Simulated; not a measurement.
# EuCo2P2: the cost of one run

Method: DFT PBE+U, scalar-relativistic, plane waves, PAW.

## (1) The starting structure

Symmetry: I4/mmm, No. 139, tetragonal system. Conventional cell: a = 3.766 Å, b = 3.766 Å, c = 11.415 Å, α = 90.00°, β = 90.00°, γ = 90.00°. Eu (site symmetry 4/mmm) is surrounded by 8 P at 3.16 Å and 8 Co at 3.42 Å. Co (site symmetry -4m2) is surrounded by 4 P at 2.21 Å. P (site symmetry 4mm) has 4 Co at 2.21 Å and 4 Eu at 3.16 Å as nearest neighbours.

Coordinates:

```
Eu Co P
1.0
     3.76552    0.00000    0.00000
     0.00000    3.76552    0.00000
     0.00000    0.00000   11.41487
Eu Co P
2 4 4
Direct
  0.00000 0.00000 0.00000
  0.50000 0.50000 0.50000
  0.00000 0.50000 0.25000
  0.50000 0.00000 0.25000
  0.50000 0.00000 0.75000
  0.00000 0.50000 0.75000
  0.00000 0.00000 0.35141
  0.00000 0.00000 0.64859
  0.50000 0.50000 0.85141
  0.50000 0.50000 0.14859
```

## (2) Coarse mesh, to find the state of the open shells

input.yaml

```yaml
crystal:
  lattice:
    - [3.7655163711, 0.0, 0.0]
    - [0.0, 3.7655163711, 0.0]
    - [0.0, 0.0, 11.4148690056]
  atoms:
    - { symbol: Eu, position: [0.0, 0.0, 0.0], spin: 7.0 }
    - { symbol: Co, position: [0.0, 0.5, 0.25], spin: 1.5 }
    - { symbol: Co, position: [0.5, 0.0, 0.25], spin: -1.5 }
    - { symbol: P, position: [0.0, 0.0, 0.3514133999] }
    - { symbol: P, position: [0.0, 0.0, 0.6485866001] }
    - { symbol: Eu, position: [0.5, 0.5, 0.5], spin: -7.0 }
    - { symbol: Co, position: [0.5, 1.0, 0.75], spin: -1.5 }
    - { symbol: Co, position: [1.0, 0.5, 0.75], spin: 1.5 }
    - { symbol: P, position: [0.5, 0.5, 0.8514133999] }
    - { symbol: P, position: [0.5, 0.5, 1.1485866001] }
basis:
  ecutwfc: 420
  ecutrho_ratio: 4
kpoints:
  mp_grid: { grid: [4, 4, 2] }
hamiltonian:
  xc: pbe
  hubbard: { sites: [{ species: Eu, l: f, u_eff: 6.0 }] }
scf:
  occupations: { method: gaussian, width: 0.05 }
output:
  forces: true
  stress: true
  eigenvalues: true
  populations: true
  hubbard: { sites: [{ species: Eu, l: f }] }
magnetization:
  spin_polarized: true
```

The run is started by

```
dft run input.yaml --threads 4 --pin off --max-ram 10240MiB --backend cpu --events-out ev --progress --plain --runs-dir out
```

**Question.** How long does this run take on 4 threads of Intel Xeon 6975P-C (Granite Rapids), shared host, and how much memory does it need?

About 73 s, with a peak of 1.2 GiB.
